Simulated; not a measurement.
# CH2NSn (SMILES N#[C][SnH2]): UCAM-B3LYP/def2-SVPD (core potential)

What is the vertical electron affinity of CH2NSn at UCAM-B3LYP/def2-SVPD (core potential)? 

Program for the calculation: unnamed code.

60 further runs of the same task are left out: 60 set aside as unsound or not needed. Runs told in other sessions of the task aren't counted.

### 1 The system as given

The species is CH2NSn (5 atoms), meant as a doublet with charge 0. As SMILES, `N#[C][SnH2]`. The coordinates come from a PBE0-D4/def2-TZVP relaxation.

Bond lengths: N1–C2 1.154 Å, C2–Sn3 2.115 Å, Sn3–H4 1.710 Å, Sn3–H5 1.710 Å. Angles: N1–C2–Sn3 175.8°, C2–Sn3–H4 105.7°, C2–Sn3–H5 105.7°, H4–Sn3–H5 113.6°.

### 2 The energy at UCAM-B3LYP/def2-SVPD (core potential)

File molecule.yaml:

```yaml
crystal:
  periodic: [false, false, false]
  atoms:
    - {symbol: "N", position_ang: [0.833800, -1.535700, 1.665600]}
    - {symbol: C, position_ang: [0.506000, -0.851500, 0.796000]}
    - {symbol: Sn, position_ang: [0.009600, 0.331100, -0.886300]}
    - {symbol: H, position_ang: [-1.648500, 0.038200, -1.184000]}
    - {symbol: H, position_ang: [0.349000, 1.944400, -0.432600]}
basis:
  gaussian:
    orbitals: def2-SVPD
magnetization:
  spin_polarized: true
  initial_magnetization: 1
hamiltonian:
  xc: {name: CAM-B3LYP}
accuracy: high
output: {orbitals: {seedname: orbitals}}
```

Run with:

```bash
$ dft run molecule.yaml --threads 1 --pin off --max-ram 3480MiB --events-out events.jsonl --progress --plain --runs-dir runs
```

Log:

```text
Warning: RAYON_NUM_THREADS=1 ignored (pool sized by the plan → 1); use --threads N
Functional definition: CAM-B3LYP
  name "CAM-B3LYP"
  parameter alpha = 0.19
  parameter beta = 0.46
  parameter omega = 0.33/bohr
  parameter ac = 0.81
  exchange = (1 - alpha - beta)*b88_x + beta*b88_x_sr(omega) + alpha*exact_x + beta*exact_x_lr(omega)
  correlation = (1 - ac)*vwn5_c + ac*lyp_c
1938 factors; integrals over basis functions are off by at most 2.8e-9 eV
510 factors; integrals over basis functions are off by at most 1.7e-9 eV
mean field evaluation 1: about -8380.9107 eV, gradient 2.8e1 eV
mean field evaluation 2: about -8374.8969 eV, gradient 4.5e1 eV
mean field evaluation 4: about -8385.1374 eV, gradient 3.1e0 eV
mean field evaluation 8: about -8385.2734 eV, gradient 1.2e-1 eV
mean field evaluation 16: about -8385.2736 eV, gradient 5.3e-4 eV
mean field -8385.27357195 eV, -308.1531200265 hartree, gradient 6.3e-8 eV, S^2 0.752570; 0 other end points of the search recorded, 0 dependent functions left out
reference -8385.27359013 eV, -308.1531206947 hartree; 19, 18 occupied and 69, 70 virtual orbitals, 1938 factors
Total energy: -8385.27359013 eV, -308.1531206947 hartree
```

Wall time 12 s (1 thread of Arm Neoverse V2, shared host); peak memory 0.44 GiB.

### 3 The singlet anion

File run.yaml:

```yaml
basis:
  gaussian:
    orbitals: def2-SVPD
crystal:
  periodic: [false, false, false]
  atoms:
    - symbol: N
      position_ang: [0.833800, -1.535700, 1.665600]
    - symbol: C
      position_ang: [0.506000, -0.851500, 0.796000]
    - symbol: Sn
      position_ang: [0.009600, 0.331100, -0.886300]
    - symbol: H
      position_ang: [-1.648500, 0.038200, -1.184000]
    - symbol: H
      position_ang: [0.349000, 1.944400, -0.432600]
total_charge: -1
hamiltonian:
  xc: {name: CAM-B3LYP}
accuracy: high
output:
  orbitals: {seedname: orbitals}
```

Run with:

```bash
$ dft run run.yaml --threads 1 --pin off --max-ram 3480MiB --events-out events.jsonl --progress --plain --runs-dir runs
```

Log (excerpt; [...] marks lines left out):

```text
Warning: RAYON_NUM_THREADS=1 ignored (pool sized by the plan → 1); use --threads N
[... 8 set-up lines as earlier in the session ...]
1938 factors; integrals over basis functions are off by at most 2.8e-9 eV
510 factors; integrals over basis functions are off by at most 1.7e-9 eV
mean field evaluation 1: about -8386.5194 eV, gradient 1.7e1 eV
mean field evaluation 2: about -8385.9872 eV, gradient 2.6e1 eV
mean field evaluation 4: about -8387.3483 eV, gradient 8.4e-1 eV
mean field evaluation 8: about -8387.4369 eV, gradient 8.8e-2 eV
mean field evaluation 16: about -8387.4370 eV, gradient 6.6e-5 eV
mean field -8387.43695509 eV, -308.2326228908 hartree, gradient 3.9e-8 eV, S^2 0.000000; 0 other end points of the search recorded, 0 dependent functions left out
reference -8387.43697363 eV, -308.2326235718 hartree; 19, 19 occupied and 69, 69 virtual orbitals, 1938 factors
Total energy: -8387.43697363 eV, -308.2326235718 hartree
```

Run time: 7.2 s. Hardware: 1 thread of Arm Neoverse V2, shared host; peak memory 0.32 GiB.

### 4 What came out

Level: UCAM-B3LYP/def2-SVPD (core potential).

| quantity | value |
| --- | --- |
| doublet CH2NSn: total energy | -308.15312 Eh |
| doublet CH2NSn: HOMO energy (highest over α and β) | -8.25 eV |
| doublet CH2NSn: LUMO energy (lowest over α and β) | -3.13 eV |
| doublet CH2NSn: ⟨S²⟩ | 0.753 |
| singlet anion: total energy | -308.23262 Eh |
| singlet anion: HOMO energy | -1.25 eV |
| singlet anion: LUMO energy | 4.53 eV |
| singlet anion: HOMO–LUMO gap (to an unbound level, set by the basis) | 5.79 eV |
| vertical electron affinity (to the singlet anion) | 2.163 eV |

**Reading.** At fixed nuclei the extra electron is bound by 2.16 eV (209 kJ/mol).
